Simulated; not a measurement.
**MnSiPd3: one candidate structure**

Where does MnSiPd3 go from the start given, cubic perovskite type (Pm-3m, No. 221)?

Program: an electronic-structure code. Level of theory: DFT PBE, scalar-relativistic, plane waves, PAW. These are calculated values, not measurements.

**1. Starting point**

The structure is cubic, space group Pm-3m (No. 221). The conventional cell has a = 4.061 Å, b = 4.061 Å, c = 4.061 Å, α = 90.00°, β = 90.00°, γ = 90.00°. Mn (site symmetry m-3m) has 12 Pd at 2.87 Å in its first shell of neighbours. Si (site symmetry m-3m) is surrounded by 6 Pd at 2.03 Å. Pd (site symmetry 4/mmm) has 2 Si at 2.03 Å in its first shell of neighbours.

Structure file:

```xyz
5
Lattice="4.0611 0.0000 0.0000 0.0000 4.0611 0.0000 0.0000 0.0000 4.0611" Properties=species:S:1:pos:R:3 pbc="T T T"
Mn    0.0000    0.0000    0.0000
Si    2.0306    2.0306    2.0306
Pd    0.0000    2.0306    2.0306
Pd    2.0306    0.0000    2.0306
Pd    2.0306    2.0306    0.0000
```

**2. Probe: one point at the start**

The input, input.yaml:

```yaml
crystal:
  lattice:
    - [4.0611353903, 0.0, 0.0]
    - [0.0, 4.0611353903, 0.0]
    - [0.0, 0.0, 4.0611353903]
  atoms:
    - { symbol: Mn, position: [0.0, 0.0, 0.0], spin: 4.0 }
    - { symbol: Si, position: [0.5, 0.5, 0.5] }
    - { symbol: Pd, position: [0.0, 0.5, 0.5] }
    - { symbol: Pd, position: [0.5, 0.0, 0.5] }
    - { symbol: Pd, position: [0.5, 0.5, 0.0] }
basis:
  ecutwfc: 420
kpoints:
  mp_grid: { grid: [4, 4, 4] }
hamiltonian:
  xc: pbe
scf:
  occupations: { method: gaussian, width: 0.1 }
  lower_state_search: "off"
output:
  forces: true
  stress: true
  eigenvalues: true
  populations: true
magnetization:
  spin_polarized: true
```

The run is started by

```
$ dft run input.yaml --threads 1 --pin off --max-ram 2560MiB --backend cpu --events-out ev --progress --plain --runs-dir out
```

Standard output, shortened:

```text
Warning: RAYON_NUM_THREADS=1 ignored (pool sized by the plan → 1); use --threads N
[...]
Pseudopotentials: kind: paw
Pseudopotential: Mn, paw, valence charge 15, recommended cutoff 420 eV (normal), Mn.paw
Pseudopotential: Si, paw, valence charge 4, recommended cutoff 420 eV (normal), Si.paw
Pseudopotential: Pd, paw, valence charge 18, recommended cutoff 420 eV (normal), Pd.paw
Functional definition: PBE
[...]
Crystal: 5 atoms, lattice volume = 66.980 Å³
Basis set: ecut = 420 eV, 1357 PW (Γ), exchange–correlation on 60×60×60 points (8 copies of the dense FFT grid, shifted against one another)
Bands: 47, of which v1, the nominal top of the filled ones, is band 37 counted from 1 (36 counted from 0)
Symmetry: 48 space group operations
Space group: Pm-3m (ITA 221), of the structure as read, at distance tolerance 4.1e-5 Å
Magnetic group: BNS 221.92 (UNI 1594), of the structure as read, at distance tolerance 4.1e-5 Å
k-points: 10 of 64
[...]
Starting moments: Σ|m| = 4 μB on 1 of 5 sites
[...]
SCF iter   1: F=—  HF=-25472.812876 eV  |F-HF|=—  |Δ(HF+E_count)|=         —  Δρ=4.11e-1 (↑1.75e-1 ↓4.11e-1)  dr2=2.85e2  dr2_m=1.39e1  M=0.717 μB ∫|m|=0.743 μB  β_m=0.30  ethr=3.10e-3  ⟨swp⟩=5.8  Hψ=3595  notcnv=0  defer=14
[...]
spin=Collinear: Kerker preconditioning applied to the charge; magnetization (m = ρ↑ − ρ↓) channel mixes plain (no charge-response kernel on spin).
[...]
SCF converged after 12 iterations
Magnetization: 4.4241 μB (38.7121 up, 34.2879 down)
Absolute magnetization: 4.7142 μB (∫|ρ↑−ρ↓|, with the PAW one-centre terms)
Spin contamination: 0.3282 ħ² per cell (⟨S²⟩ above its minimum at these occupations)
Per-site moments (μB) at R_I (Å): [(4.282145593111001, 1.184558254191595), (-0.00897573163394017, 0.8376091742493749), (0.041633157604834554, 0.8376091742493749), (0.041633157604834437, 0.8376091742493749), (0.04163315760483424, 0.8376091742493749)]
Free energy (F): -25449.320294 eV
[...]
E sigma→0 (E₀):  -25449.316452 eV
Entropy (-TS):   -0.007684 eV (-1.537 meV/atom)
Fermi energy:    19.564164 eV
[...]
--- Forces (eV/Å), atoms counted from 1 ---
  atom   1  Mn    -0.00000000    -0.00000000    -0.00000000
  atom   2  Si     0.00000000    -0.00000000    -0.00000000
  atom   3  Pd     0.00000000    -0.00000000     0.00000000
  atom   4  Pd     0.00000000    -0.00000000     0.00000000
  atom   5  Pd    -0.00000000     0.00000000    -0.00000000
[...]
--- Stress (GPa, compression-positive) ---
       66.277038      -0.000000       0.000000
       -0.000000      66.277038       0.000000
        0.000000       0.000000      66.277038
  P = ⅓ Tr σ = 66.2770 GPa (662.770 kbar)
--- Band table (eV; the first three rows and the last of 20) ---
[...]
--- Löwdin populations: 5 sites ---
  site symbol       q [e]    m [muB]
     0     Mn     14.4301     4.4879
     1     Si      5.3052    -0.1650
     2     Pd     17.4085     0.0425
     3     Pd     17.4085     0.0425
     4     Pd     17.4085     0.0425
  spilling = 0.014237 (of n_electrons = 73.000000)
```

Run time: 6.6 s. Hardware: 1 thread of Arm Neoverse V2, shared host; peak memory 0.35 GiB.

By site:

```csv
atom,moment in the atom's sphere (μB),Löwdin electrons
Mn1,4.28,14.43
Si2,-0.01,5.31
Pd3,0.04,17.41
Pd4,0.04,17.41
Pd5,0.04,17.41
```

The Löwdin counts miss 1.04 of the 73 electrons, which the atomic orbitals do not span, so they are no charges.

From the probe: pressure 66.3 GPa, largest force 0.00 eV/Å, gap on this mesh none (metal). With stress or forces this large, a rough relaxation on a coarse mesh goes ahead of the careful one.

**3. Rough relaxation on the coarse mesh**

input.yaml: that of step 2 with these lines changed.

```diff
@@ -6,3 +6,3 @@
   atoms:
-    - { symbol: Mn, position: [0.0, 0.0, 0.0], spin: 4.0 }
+    - { symbol: Mn, position: [0.0, 0.0, 0.0], spin: 4.71 }
     - { symbol: Si, position: [0.5, 0.5, 0.5] }
@@ -27 +27,6 @@
   spin_polarized: true
+relax:
+  adjacent_minimum: "off"
+  f_tol: 0.04
+  max_steps: 70
+  cell: { stress_tol: 0.4 }
```

The run is started by

```
$ dft run input.yaml --threads 1 --pin off --max-ram 2560MiB --backend cpu --events-out ev --progress --plain --runs-dir out
```

Standard output:

```text
Warning: RAYON_NUM_THREADS=1 ignored (pool sized by the plan → 1); use --threads N
Engine: dft, aarch64-unknown-linux-gnu
Pseudopotentials: kind: paw
Pseudopotential: Mn, paw, valence charge 15, recommended cutoff 420 eV (normal), Mn.paw
Pseudopotential: Si, paw, valence charge 4, recommended cutoff 420 eV (normal), Si.paw
Pseudopotential: Pd, paw, valence charge 18, recommended cutoff 420 eV (normal), Pd.paw
Functional definition: PBE
  parameter kappa = 0.804
  parameter beta = 0.06672455060314922
  exchange = pbe_x(kappa = kappa, mu = beta*pi^2/3)
  correlation = pbe_c(beta = beta)
Crystal: 5 atoms, lattice volume = 66.980 Å³
Basis set: ecut = 420 eV, 1357 PW (Γ), exchange–correlation on 60×60×60 points (8 copies of the dense FFT grid, shifted against one another)
Bands: 47, of which v1, the nominal top of the filled ones, is band 37 counted from 1 (36 counted from 0)
Symmetry: 48 space group operations
Space group: Pm-3m (ITA 221), of the structure as read, at distance tolerance 4.1e-5 Å
Magnetic group: BNS 221.92 (UNI 1594), of the structure as read, at distance tolerance 4.1e-5 Å
k-points: 10 of 64
Non-local potential: Mn, projectors of the file, l = 0: 3, l = 1: 2, l = 2: 3, l = 3: 1
Non-local potential: Si, projectors of the file, l = 0: 2, l = 1: 2, l = 2: 2
Non-local potential: Pd, projectors of the file, l = 0: 2, l = 1: 2, l = 2: 2, l = 3: 1
PAW form: soft (Blöchl's): semilocal exchange-correlation on the pseudo side does not see the compensation charge
PAW one-centre angular grid: Mn, 590 points (default); XC on 64 Gauss nodes
PAW one-centre angular grid: Si, 110 points (default); XC on 64 Gauss nodes
PAW one-centre angular grid: Pd, 590 points (default); XC on 64 Gauss nodes
Initial density: superposition of atomic densities (chi_scale 0.1, normalization cell, long waves kept (reshape's long-wave potential 0.00 eV rms))
Starting moments: Σ|m| = 4.71 μB on 1 of 5 sites
Initial wavefunctions: pseudopotential atomic-orbital guess
Functional: x = pbe(κ = 0.804, μ = 0.2195149727645171), c = pbe(β = 0.06672455060314922)
SCF iter   1: F=—  HF=-25471.286109 eV  |F-HF|=—  |Δ(HF+E_count)|=         —  Δρ=4.30e-1 (↑1.62e-1 ↓4.30e-1)  dr2=2.77e2  dr2_m=1.87e1  M=0.921 μB ∫|m|=0.954 μB  β_m=0.30  ethr=3.10e-3  ⟨swp⟩=5.8  Hψ=3568  notcnv=0  defer=14
preconditioner: auto → Kerker (q_TF=auto, 2.768 Å⁻¹)  [metal: Δε(μ)=0.048 eV  Ē_g=9.253 eV  σ=0.100 eV  W_gap=0.26  n_scr=26 (ndim 8)  ℏωp=29.1 eV  f_vac=0.000  D(μ)=9.53/eV (n_scr^D=146)]
spin=Collinear: Kerker preconditioning applied to the charge; magnetization (m = ρ↑ − ρ↓) channel mixes plain (no charge-response kernel on spin).
SCF iter   2: F=—  HF=-25454.741394 eV  |F-HF|=—  |Δ(HF+E_count)|=    1.65e1  Δρ=1.98e-1 (↑1.98e-1 ↓6.82e-2)  dr2=3.93e1  dr2_m=2.83e0  M=3.729 μB ∫|m|=3.853 μB  β_m=0.30  ethr=3.10e-3  ⟨swp⟩=4.0  Hψ=2295  notcnv=0  defer=71
SCF iter   3: F=—  HF=-25449.968940 eV  |F-HF|=—  |Δ(HF+E_count)|=    4.77e0  Δρ=4.66e-2 (↑4.66e-2 ↓3.98e-2)  dr2=3.26e0  dr2_m=2.39e-2  M=4.363 μB ∫|m|=4.603 μB  β_m=0.30  ethr=3.10e-3  ⟨swp⟩=3.8  Hψ=2037  notcnv=0  defer=78
SCF iter   4: F=—  HF=-25449.374274 eV  |F-HF|=—  |Δ(HF+E_count)|=   5.95e-1  Δρ=2.13e-2 (↑2.13e-2 ↓1.31e-2)  dr2=6.63e-1  dr2_m=3.80e-2  M=4.406 μB ∫|m|=4.574 μB  β_m=0.30  ethr=3.10e-3  ⟨swp⟩=2.9  Hψ=1793  notcnv=0  defer=80
SCF iter   5: F=—  HF=-25449.324317 eV  |F-HF|=—  |Δ(HF+E_count)|=   5.00e-2  Δρ=1.42e-2 (↑7.57e-3 ↓1.42e-2)  dr2=1.40e-1  dr2_m=4.23e-2  M=4.418 μB ∫|m|=4.677 μB  β_m=0.30  ethr=9.09e-4  ⟨swp⟩=2.4  Hψ=1336  notcnv=0  defer=80
Mixer restart at iter 5: flushing history
spin-set hold released at iteration 5 (the charge has settled, or the pull on large starting moments outlasts its swing): the magnetisation degrees of freedom join the quasi-Newton model from the next iteration; the mixer history was flushed
SCF iter   6: F=—  HF=-25449.314245 eV  |F-HF|=—  |Δ(HF+E_count)|=   1.01e-2  Δρ=7.88e-3 (↑6.48e-3 ↓7.88e-3)  dr2=2.18e-2  dr2_m=2.43e-2  M=4.424 μB ∫|m|=4.681 μB  β_m=0.48  ethr=1.91e-4  ⟨swp⟩=2.1  Hψ=1091  notcnv=0  defer=78
SCF iter   7: F=—  HF=-25449.318965 eV  |F-HF|=—  |Δ(HF+E_count)|=   4.72e-3  Δρ=3.44e-3 (↑1.61e-3 ↓3.44e-3)  dr2=4.82e-3  dr2_m=3.13e-3  M=4.424 μB ∫|m|=4.698 μB  β_m=0.53  ethr=2.98e-5  ⟨swp⟩=2.3  Hψ=1462  notcnv=0  defer=78
SCF iter   8: F=—  HF=-25449.320072 eV  |F-HF|=—  |Δ(HF+E_count)|=   1.11e-3  Δρ=9.90e-4 (↑9.90e-4 ↓6.57e-4)  dr2=7.16e-4  dr2_m=2.48e-4  M=4.425 μB ∫|m|=4.705 μB  β_m=0.62  ethr=6.60e-6  ⟨swp⟩=2.0  Hψ=1394  notcnv=0  defer=78
SCF iter   9: F=—  HF=-25449.320275 eV  |F-HF|=—  |Δ(HF+E_count)|=   2.02e-4  Δρ=2.10e-4 (↑1.96e-4 ↓2.10e-4)  dr2=1.06e-4  dr2_m=1.74e-6  M=4.424 μB ∫|m|=4.710 μB  β_m=0.81  ethr=9.81e-7  ⟨swp⟩=2.0  Hψ=1171  notcnv=0  defer=78
SCF iter  10: F=—  HF=-25449.320289 eV  |F-HF|=—  |Δ(HF+E_count)|=   1.44e-5  Δρ=4.73e-5 (↑4.73e-5 ↓3.98e-5)  dr2=3.96e-6  dr2_m=1.56e-7  M=4.424 μB ∫|m|=4.711 μB  β_m=0.91  ethr=1.46e-7  ⟨swp⟩=2.1  Hψ=1202  notcnv=0  defer=78
SCF iter  11: F=—  HF=-25449.320294 eV  |F-HF|=—  |Δ(HF+E_count)|=   5.44e-6  Δρ=2.69e-5 (↑2.69e-5 ↓2.26e-5)  dr2=1.53e-6  dr2_m=2.19e-8  M=4.424 μB ∫|m|=4.711 μB  β_m=0.95  ethr=5.42e-9  ⟨swp⟩=2.0  Hψ=1382  notcnv=0  defer=78
iter 12 did not close the SCF: its close was put off until two iterations running show no level that it waits for move by more than its bar (scf_convergence_deferred on its scf_iter line)
SCF iter  12: F=-25449.320294 eV  HF=-25449.320294 eV  |F-HF|=2.54e-8  |Δ(HF+E_count)|=   1.80e-7  Δρ=6.15e-6 (↑4.10e-6 ↓6.15e-6)  dr2=5.61e-8  dr2_m=1.41e-9  M=4.424 μB ∫|m|=4.711 μB  β_m=0.98  ethr=1.37e-10  ⟨swp⟩=9.8  Hψ=4410  notcnv=0
iter 13 did not close the SCF: its close was put off until two iterations running show no level that it waits for move by more than its bar (scf_convergence_deferred on its scf_iter line)
SCF iter  13: F=-25449.320294 eV  HF=-25449.320294 eV  |F-HF|=2.41e-9  |Δ(HF+E_count)|=  8.59e-10  Δρ=1.36e-6 (↑1.36e-6 ↓1.17e-6)  dr2=3.38e-9  dr2_m=1.23e-11  M=4.424 μB ∫|m|=4.711 μB  β_m=0.99  ethr=7.69e-11  ⟨swp⟩=2.0  Hψ=2295  notcnv=0
SCF iter  14: F=-25449.320294 eV  HF=-25449.320294 eV  |F-HF|=2.58e-10  |Δ(HF+E_count)|=  4.00e-10  Δρ=3.64e-7 (↑3.33e-7 ↓3.64e-7)  dr2=3.49e-10  dr2_m=2.12e-12  M=4.424 μB ∫|m|=4.711 μB  ethr=4.64e-12  ⟨swp⟩=1.1  Hψ=2532  notcnv=0
SCF 1 converged in 14 iterations: F = -25449.320294 eV  dr2 = 3.49e-10
relax step   1: F+E_penalty+E_count = -25449.32029418 eV  Δ(F+E_penalty+E_count) = +0.000e0 eV  max|allowed force component| = 5.732e-29 eV/Å  Δτ_max = 0.0000 Å  P = +66.277 GPa  Ω = 66.980 Å³  (14 SCF iters, dr2 threshold 1.00e-7 eV, accepted)
[... from here on, the SCF cycles and remarks between the steps are left out ...]
relax step   2: F+E_penalty+E_count = -25452.09092435 eV  Δ(F+E_penalty+E_count) = -2.771e0 eV  max|allowed force component| = 1.430e-29 eV/Å  Δτ_max = 0.0000 Å  P = +24.899 GPa  Ω = 77.261 Å³  energy of the carried Pulay correction = -5.890e-3 eV  (10 SCF iters, dr2 threshold 5.00e-7 eV, accepted)
relax step   3: F+E_penalty+E_count = -25452.83730836 eV  Δ(F+E_penalty+E_count) = -7.464e-1 eV  max|allowed force component| = 6.795e-29 eV/Å  Δτ_max = 0.0000 Å  P = +7.111 GPa  Ω = 85.098 Å³  energy of the carried Pulay correction = -9.850e-3 eV  (10 SCF iters, dr2 threshold 5.00e-7 eV, accepted)
relax step   4: F+E_penalty+E_count = -25452.92645029 eV  Δ(F+E_penalty+E_count) = -8.914e-2 eV  max|allowed force component| = 1.221e-28 eV/Å  Δτ_max = 0.0000 Å  P = +1.167 GPa  Ω = 88.692 Å³  energy of the carried Pulay correction = -1.153e-2 eV  (7 SCF iters, dr2 threshold 5.00e-7 eV, accepted)
relax step   5: F+E_penalty+E_count = -25452.92893463 eV  Δ(F+E_penalty+E_count) = -2.484e-3 eV  max|allowed force component| = 2.119e-29 eV/Å  Δτ_max = 0.0000 Å  P = -0.015 GPa  Ω = 89.490 Å³  energy of the carried Pulay correction = -1.190e-2 eV  (6 SCF iters, dr2 threshold 5.00e-7 eV, accepted)
relax step   6: F+E_penalty+E_count = -25452.98438285 eV  Δ(F+E_penalty+E_count) = -5.545e-2 eV  max|allowed force component| = 1.638e-29 eV/Å  Δτ_max = 0.0000 Å  P = +1.359 GPa  Ω = 89.490 Å³  stress off target by 1.36e0 GPa  SCF on the basis re-selected at this cell (its energy is not comparable with the rows above)  (7 SCF iters)
relax step   7: F+E_penalty+E_count = -25452.98863447 eV  Δ(F+E_penalty+E_count) = -4.252e-3 eV  max|allowed force component| = 8.651e-30 eV/Å  Δτ_max = 0.0000 Å  P = +0.239 GPa  Ω = 90.420 Å³  energy of the carried Pulay correction = -3.493e-4 eV  (6 SCF iters, dr2 threshold 5.00e-7 eV, accepted)
relax step   8: F+E_penalty+E_count = -25452.98895910 eV  Δ(F+E_penalty+E_count) = -3.246e-4 eV  max|allowed force component| = 6.127e-30 eV/Å  Δτ_max = 0.0000 Å  P = +0.230 GPa  Ω = 90.420 Å³  stress off target by 2.30e-1 GPa  SCF on the basis re-selected at this cell (its energy is not comparable with the rows above)  (5 SCF iters)
basis re-selected at this cell: Δ(F+E_penalty+E_count) = -3.246e-4 eV, ΔP = -0.009 GPa vs the last step (what re-selecting the basis moved, of the pressure what is left beyond the Pulay correction that the steps carried, after the strain that the cell walked since its last selection, with what the two solves' SCF thresholds leave and, on support functions, any second-order correction that the steps lacked; it is no measure of the basis error at this ecutwfc). The dense FFT grid was sized anew with the basis: this SCF ran on 32×32×32 points, the steps before it on 30×30×30, so part of this shift can come from that change (see relax.cell in the input reference). This SCF's stress stands 2.30e-1 GPa from its target on what of the cell is left free (relax.cell.stress_tol is 4.00e-1 GPa) and its largest allowed force component is 6.13e-30 eV/Å (relax.f_tol is 4.00e-2 eV/Å): within both
SCF converged after 5 iterations
Magnetization: 4.4920 μB (38.7460 up, 34.2540 down)
Absolute magnetization: 5.0430 μB (∫|ρ↑−ρ↓|, with the PAW one-centre terms)
Spin contamination: 0.4144 ħ² per cell (⟨S²⟩ above its minimum at these occupations)
Per-site moments (μB) at R_I (Å): [(4.6023932064197295, 1.30917273533061), (-0.033393015993168663, 0.9257249188968155), (-0.0028149011618933528, 0.9257249188968155), (-0.002814901161893772, 0.9257249188968155), (-0.002814901161893419, 0.9257249188968155)]
Free energy (F): -25452.988959 eV
Harris-Foulkes:  -25452.988959 eV  (|F-HF|=1.87e-9)
Internal energy: -25452.975870 eV  (E = F + TS)
E sigma→0 (E₀):  -25452.982415 eV
Entropy (-TS):   -0.013089 eV (-2.618 meV/atom)
Fermi energy:    13.148526 eV
--- Per-component energies (eV) ---
  E_band       = -1035.620106
  E_kinetic    = 1881.684022
  E_local      = -9176.752353  (includes V_loc(G=0)·N_el)
  E_nonlocal   = 930.928106
  E_hartree    = 3726.848141
  E_xc         = -671.475690
  E_vxc        = -822.218606  (∫ρ·V_xc dr)
  E_paw        = -13072.294178  (= ΣΔE_a)
  E_vpaw       = -1302.957790  (= ΣTr[D̂ρ^β])
  E_aug_tail   = 0.000633  (compensation charges beyond the density's cutoff)
  E_ewald      = -9071.914552
  E_smearing   = -0.013089  (= −TS)
  E_closure    = -0.000000  (closes the sum)
  Σ components = -25452.988959   (vs F -25452.988959, Δ=0.00e0)
--- Forces (eV/Å), atoms counted from 1 ---
  atom   1  Mn     0.00000000     0.00000000     0.00000000
  atom   2  Si     0.00000000     0.00000000     0.00000000
  atom   3  Pd    -0.00000000    -0.00000000    -0.00000000
  atom   4  Pd    -0.00000000     0.00000000     0.00000000
  atom   5  Pd     0.00000000     0.00000000     0.00000000
  max |Σ_I F_I| component: 1.29e-29 eV/Å
--- Stress (GPa, compression-positive) ---
        0.229572      -0.000000      -0.000000
       -0.000000       0.229572       0.000000
       -0.000000       0.000000       0.229572
  P = ⅓ Tr σ = 0.2296 GPa (2.296 kbar)
--- Band table (eV; the first three rows and the last of 20) ---
  k-point 0 ↑: bands = ["-71.2846", "-71.2775", "-71.2775", "-69.0074", "-37.7319", "-37.7319", "-37.7319", "-37.4397", "-37.4397", "-37.4397", "-36.8343", "-36.8343", "-36.8343", "-36.8287", "-36.8287", "-36.8287", "2.5598", "7.8246", "8.6290", "8.6290", "8.6290", "9.1085", "9.1085", "9.9191", "9.9191", "9.9191", "9.9749", "9.9749", "10.9059", "10.9059", "11.5124", "11.5124", "11.5124", "11.6305", "11.6305", "11.6305", "11.7276", "11.7276", "11.7276", "11.9800", "16.5747", "17.5009", "17.5009", "18.0393", "18.0393", "18.0393", "22.4534"]
[... 3 lines left out ...]
--- Relaxed structure (6 steps of the walk, 6 accepted, 2 SCFs on fresh bases) ---
  F+E_penalty+E_count = -25452.98895910 eV   max|allowed force component| = 6.127e-30 eV/Å   (the final SCF, on the basis selected at the relaxed cell)
  cell:  # Å, volume = 90.4199 Å³
    - [4.488363243136075, 1.2438297557500898e-33, 3.081487911019577e-33]
    - [-4.01235405080674e-35, 4.488363243136075, 0.0]
    - [2.6963019221421302e-33, 0.0, 4.488363243136075]
  atoms:
    - { symbol: Mn, position: [-2.2847228300354494e-36, 4.137200800148087e-37, -1.0497375166063577e-37] }
    - { symbol: Si, position: [0.5, 0.5, 0.5] }
    - { symbol: Pd, position: [2.222973564148734e-36, 0.5, 0.5] }
    - { symbol: Pd, position: [0.5, -6.977667025174794e-37, 0.5] }
    - { symbol: Pd, position: [0.5, 0.5, 1.4202331109816545e-37] }
--- Löwdin populations: 5 sites ---
  site symbol       q [e]    m [muB]
     0     Mn     14.3395     4.7504
     1     Si      5.3969    -0.2310
     2     Pd     17.4201     0.0002
     3     Pd     17.4201     0.0002
     4     Pd     17.4201     0.0002
  spilling = 0.013742 (of n_electrons = 73.000000)
```

It took 42 s on 1 thread of Arm Neoverse V2, shared host; peak memory 0.4 GiB.

Relaxation path:

```
step  E - E(step 1) (eV/cell)  largest force component (eV/Å)  pressure (GPa)  volume (Å³)
   1                   0.0000                          0.0000           66.28        66.98
   2                  -2.7706                          0.0000           24.90        77.26
   3                  -3.5170                          0.0000            7.11        85.10
   4                  -3.6062                          0.0000            1.17        88.69
   5                  -3.6086                          0.0000           -0.01        89.49
   6                  -3.6641                          0.0000            1.36        89.49
   7                  -3.6683                          0.0000            0.24        90.42
   8                  -3.6687                          0.0000            0.23        90.42
```

Step 1 is the start. Steps 6, 8 each repeat the geometry before them on a plane-wave basis chosen anew, so the energy can jump there without any move.

|  | before | after | change |
| --- | --- | --- | --- |
| a (Å) | 4.061 | 4.488 | +10.5 % |
| b (Å) | 4.061 | 4.488 | +10.5 % |
| c (Å) | 4.061 | 4.488 | +10.5 % |
| volume (Å³/atom) | 13.40 | 18.08 | +35.0 % |
| shortest distance (Å) | 2.031 | 2.244 | +10.5 % |
| space group (0.01 Å) | Pm-3m | Pm-3m | same |

The run keeps the 48 symmetry operations of the start, so it could not have lowered the symmetry.

Site by site:

```csv
atom,moment in the atom's sphere (μB),Löwdin electrons
Mn1,4.60,14.34
Si2,-0.03,5.40
Pd3,0.00,17.42
Pd4,0.00,17.42
Pd5,0.00,17.42
```

The Löwdin counts miss 1.00 of the 73 electrons, which the atomic orbitals do not span, so they are no charges.

(Continued in part 2 of 2.)
